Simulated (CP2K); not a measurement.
**Si2H4SClF (SMILES F[SiH2]S[SiH2]Cl) at PM6**

Aim: the energy difference between two shapes of Si2H4SClF at PM6, from 2 runs. 

The results are computed with CP2K 2026.2.

3 further runs of the same task are left out: 3 that didn't finish.

## (1) Starting point

Si2H4SClF has 9 atoms, charge 0, and is taken as a singlet. As SMILES, `F[SiH2]S[SiH2]Cl`. Geometry: relaxed at GFN2-xTB. This is one conformer, not always the lowest.

Bond lengths: F1–Si2 1.608 Å, Si2–S3 2.137 Å, S3–Si4 2.157 Å, Si4–Cl5 1.996 Å, Si2–H6 1.443 Å, Si2–H7 1.448 Å, Si4–H8 1.453 Å, Si4–H9 1.455 Å. Some angles: F1–Si2–S3 108.5°, Si2–S3–Si4 103.3°, S3–Si4–Cl5 106.6°, F1–Si2–H6 107.6°, F1–Si2–H7 104.0°, S3–Si2–H6 106.1°, S3–Si2–H7 111.4°, S3–Si4–H8 108.7°, S3–Si4–H9 107.7°, Cl5–Si4–H8 110.6°.

## (2) Energy and forces at PM6

gas.inp

```
&GLOBAL
  PROJECT_NAME gas
  RUN_TYPE ENERGY_FORCE
  PRINT_LEVEL MEDIUM
&END GLOBAL
&FORCE_EVAL
  METHOD Quickstep
  &DFT
    CHARGE 0
    MULTIPLICITY 1
    ! Quickstep
    &QS
      METHOD PM6
      EPS_DEFAULT 1.0E-10
      &SE
        &COULOMB
          CUTOFF [angstrom] 50
          RC_RANGE [angstrom] 0
        &END COULOMB
        &EXCHANGE
          CUTOFF [angstrom] 50
          RC_RANGE [angstrom] 0
        &END EXCHANGE
      &END SE
    &END QS
    ! isolated system
    &POISSON
      PERIODIC NONE
      POISSON_SOLVER ANALYTIC
    &END POISSON
    ! SCF settings
    &SCF
      SCF_GUESS ATOMIC
      EPS_SCF 1.0E-06
      MAX_SCF 150
      ADDED_MOS 2
      &DIAGONALIZATION
        ALGORITHM STANDARD
      &END DIAGONALIZATION
      &MIXING
        METHOD DIRECT_P_MIXING
        ALPHA 0.4
      &END MIXING
    &END SCF
    ! extra output
    &PRINT
      &MOMENTS
        PERIODIC F
        REFERENCE COM
        MAX_MOMENT 1
      &END MOMENTS
      &MO ON
        ENERGIES T
        OCCUPATION_NUMBERS T
        NDIGITS 6
        &EACH
          QS_SCF 0
        &END EACH
        ADD_LAST NUMERIC
      &END MO
      &HIRSHFELD OFF
      &END HIRSHFELD
    &END PRINT
  &END DFT
  ! structure
  &SUBSYS
    ! vacuum box
    &CELL
      ABC [angstrom] 13.7 14.2 15
      PERIODIC NONE
    &END CELL
    &COORD
      F      7.243690     6.013205     5.148595
      Si     5.753940     6.248125     5.705835
      S      5.858920     6.547265     7.819305
      Si     7.430910     8.008205     8.037365
      Cl     7.512570     8.473665     9.976205
      H      5.017060     5.023065     5.511365
      H      5.309160     7.445405     5.023795
      H      8.682940     7.415005     7.601105
      H      7.061070     9.176935     7.253525
    &END COORD
  &END SUBSYS
  ! extra output
  &PRINT
    &FORCES ON
    &END FORCES
  &END PRINT
&END FORCE_EVAL
```

Started as:

```sh
$ OMP_NUM_THREADS=1 cp2k.psmp gas.inp > gas.out
```

Log:

```text
CP2K| version string:                                       CP2K version 2026.2
[...]
 GLOBAL| Method name                                                        CP2K
[...]
 GLOBAL| Run type                                                   ENERGY_FORCE
[...]
                             - Atoms:                                          9
[...]
                             - Spherical basis functions:                     44
[...]
 Number of electrons:                                                         32
[...]
     1 P_Mix/Diag. 0.40E+00    0.0     0.74973847       -35.8102626329 -3.58E+01
[...]
    24 DIIS/Diag.  0.30E-06    0.0     0.00000091       -40.5945592009 -3.71E-12
  *** SCF run converged in    24 steps ***
  Core-core repulsion energy [eV]:                           1771.22037044794229
  Core Hamiltonian energy [eV]:                             -1771.05802941724914
  Two-electron integral energy [eV]:                        -2209.59294786976625
  Electronic energy [eV]:                                   -2875.85450335213181
  Total energy [eV]:                                        -1104.63413290418998
  Atomic reference energy [eV]:                              1098.04789123235128
  Heat of formation [kcal/mol]:                              -151.88235313949474
[...]
 SE_DIPOLE| Moment [Debye]          0.40466876      -0.90921782       1.26500661
 SE_DIPOLE| Derivative [a.u.]       0.00000000       0.00000000       0.00000000
 ENERGY| Total FORCE_EVAL ( QS ) energy [hartree]            -40.594559200930178
 FORCES| Atomic forces [hartree/bohr]
 FORCES|   Atom     x               y               z               |f|
 FORCES|      1 -7.77959598E-03  2.04576656E-04  1.98913173E-03   8.03247224E-03
 FORCES|      2  1.47653823E-02  4.84941424E-04  1.27046588E-02   1.94848669E-02
 FORCES|      3  3.72961016E-03  1.71567537E-03 -1.30648170E-02   1.36946331E-02
 FORCES|      4 -1.26008592E-02 -1.31146418E-02 -1.53710110E-02   2.38126744E-02
 FORCES|      5  4.48530200E-03  7.90185665E-03  1.99678179E-02   2.19378902E-02
 FORCES|      6 -4.38140664E-03 -2.24424782E-03 -3.68826688E-03   6.15115315E-03
 FORCES|      7 -4.18360004E-03  4.49181106E-04 -2.94367742E-03   5.13512509E-03
 FORCES|      8  4.05664274E-03  9.68100106E-04  5.24549516E-04   4.20341770E-03
 FORCES|      9  1.90852469E-03  3.63455834E-03 -1.18385719E-04   4.10688398E-03
 FORCES| Sum    -3.57353036E-16 -4.16333634E-17 -5.34294831E-16
 FORCES| Total atomic force                                       6.44131582E-16
[...]
```

It took 0.3 s on 1 thread of Arm Neoverse V1, shared host.

## (3) The distorted shape, same level

molecule.inp

```
&GLOBAL
  PROJECT_NAME molecule
  RUN_TYPE ENERGY_FORCE
  PRINT_LEVEL MEDIUM
&END GLOBAL

&FORCE_EVAL
  METHOD QS
  &DFT
    &QS
      METHOD PM6
      EPS_DEFAULT 1.0E-10
      &SE
        &COULOMB
          CUTOFF [angstrom] 50
          RC_RANGE [angstrom] 0
        &END COULOMB
        &EXCHANGE
          CUTOFF [angstrom] 50
          RC_RANGE [angstrom] 0
        &END EXCHANGE
      &END SE
    &END QS
    &POISSON
      PERIODIC NONE
      POISSON_SOLVER ANALYTIC
    &END POISSON
    &SCF
      SCF_GUESS ATOMIC
      EPS_SCF 1.0E-06
      MAX_SCF 150
      ADDED_MOS 2
      &DIAGONALIZATION
        ALGORITHM STANDARD
      &END DIAGONALIZATION
      &MIXING
        METHOD DIRECT_P_MIXING
        ALPHA 0.4
      &END MIXING
    &END SCF
    ! extra output
    &PRINT
      &MOMENTS
        PERIODIC F
        REFERENCE COM
        MAX_MOMENT 1
      &END MOMENTS
      &MO ON
        ENERGIES T
        OCCUPATION_NUMBERS T
        NDIGITS 6
        &EACH
          QS_SCF 0
        &END EACH
        ADD_LAST NUMERIC
      &END MO
      &HIRSHFELD OFF
      &END HIRSHFELD
    &END PRINT
  &END DFT
  ! structure
  &SUBSYS
    ! box in angstrom
    &CELL
      ABC 13.8 14.4 14.9
      PERIODIC NONE
    &END CELL
    &COORD
      F      7.196436     6.147037     5.183642
      Si     5.830366     6.361578     5.718289
      S      5.883168     6.692412     7.792307
      Si     7.484094     8.068141     8.042163
      Cl     7.591783     8.623924     9.896075
      H      4.994800     5.023661     5.520558
      H      5.362675     7.489942     5.003925
      H      8.805200     7.520975     7.539117
      H      7.172748     9.376339     7.129321
    &END COORD
  &END SUBSYS
  &PRINT
    &FORCES ON
    &END FORCES
  &END PRINT
&END FORCE_EVAL
```

Started as:

```sh
$ OMP_NUM_THREADS=1 cp2k.psmp -i molecule.inp > molecule.out 2>&1
```

Log:

```text
CP2K| version string:                                       CP2K version 2026.2
[...]
 GLOBAL| Method name                                                        CP2K
[...]
 GLOBAL| Run type                                                   ENERGY_FORCE
[...]
                             - Atoms:                                          9
[...]
                             - Spherical basis functions:                     44
[...]
 Number of electrons:                                                         32
[...]
     1 P_Mix/Diag. 0.40E+00    0.0     0.74306747       -35.7360142636 -3.57E+01
[...]
    23 DIIS/Diag.  0.32E-06    0.0     0.00000097       -40.5746619796 -5.81E-12
  *** SCF run converged in    23 steps ***
  Core-core repulsion energy [eV]:                           1787.14746545423623
  Core Hamiltonian energy [eV]:                             -1765.05753906715040
  Two-electron integral energy [eV]:                        -2252.36525672542439
  Electronic energy [eV]:                                   -2891.24016742986259
  Total energy [eV]:                                        -1104.09270197562660
  Atomic reference energy [eV]:                              1098.04789123235128
  Heat of formation [kcal/mol]:                              -139.39665832444939
[...]
 SE_DIPOLE| Moment [Debye]         -0.12812139      -0.49610453       0.77041958
 SE_DIPOLE| Derivative [a.u.]       0.00000000       0.00000000       0.00000000
 ENERGY| Total FORCE_EVAL ( QS ) energy [hartree]            -40.574661979552872
 FORCES| Atomic forces [hartree/bohr]
 FORCES|   Atom     x               y               z               |f|
 FORCES|      1  3.27139646E-02 -8.05687745E-03 -1.32105470E-02   3.61888838E-02
 FORCES|      2 -4.91685871E-02 -3.68865426E-02  1.47564241E-02   6.32132820E-02
 FORCES|      3  1.12462868E-03 -2.02793844E-03 -3.33851400E-03   4.06484929E-03
 FORCES|      4  3.01376709E-03  2.28773397E-02 -7.17733721E-02   7.53914611E-02
 FORCES|      5  5.65934672E-03  1.33480328E-02  4.11850295E-02   4.36623962E-02
 FORCES|      6  2.04727781E-02  3.27216307E-02  2.90969951E-03   3.87079592E-02
 FORCES|      7 -6.75840407E-03  9.45726266E-03 -6.81439628E-03   1.34741174E-02
 FORCES|      8 -1.43909247E-02  3.32947300E-03  9.38513932E-03   1.75004270E-02
 FORCES|      9  7.33343065E-03 -3.47623804E-02  2.69005371E-02   4.45627781E-02
 FORCES| Sum    -5.75928194E-16 -7.91033905E-16 -1.35308431E-16
 FORCES| Total atomic force                                       9.87793650E-16
[...]
```

Wall time 0.3 s (1 thread of Arm Neoverse V1, shared host).

## (4) What came out

Level: PM6.

| quantity | value |
| --- | --- |
| first shape: total energy | -40.59456 Eh |
| first shape: dipole moment | 1.61 D |
| first shape: HOMO energy | -9.49 eV |
| first shape: LUMO energy | -0.92 eV |
| first shape: HOMO–LUMO gap | 8.57 eV |
| first shape: heat of formation at this unrelaxed shape | -151.9 kcal/mol |
| first shape: largest force on an atom | 1.224 eV/Å |
| distorted shape: total energy | -40.57466 Eh |
| distorted shape: dipole moment | 0.93 D |
| distorted shape: HOMO energy | -9.55 eV |
| distorted shape: LUMO energy | -1.06 eV |
| distorted shape: HOMO–LUMO gap | 8.50 eV |
| distorted shape: heat of formation at this unrelaxed shape | -139.4 kcal/mol |
| distorted shape: largest force on an atom | 3.877 eV/Å |
| energy change with the atoms displaced | 0.541 eV |

What this shows: With the atoms displaced the energy rises by 0.54 eV (52.2 kJ/mol). The first shape isn't relaxed at this level, so the change isn't measured from a minimum. The largest force (first shape) is 1.22 eV/Å: the shape isn't a stationary point for this species at this level.
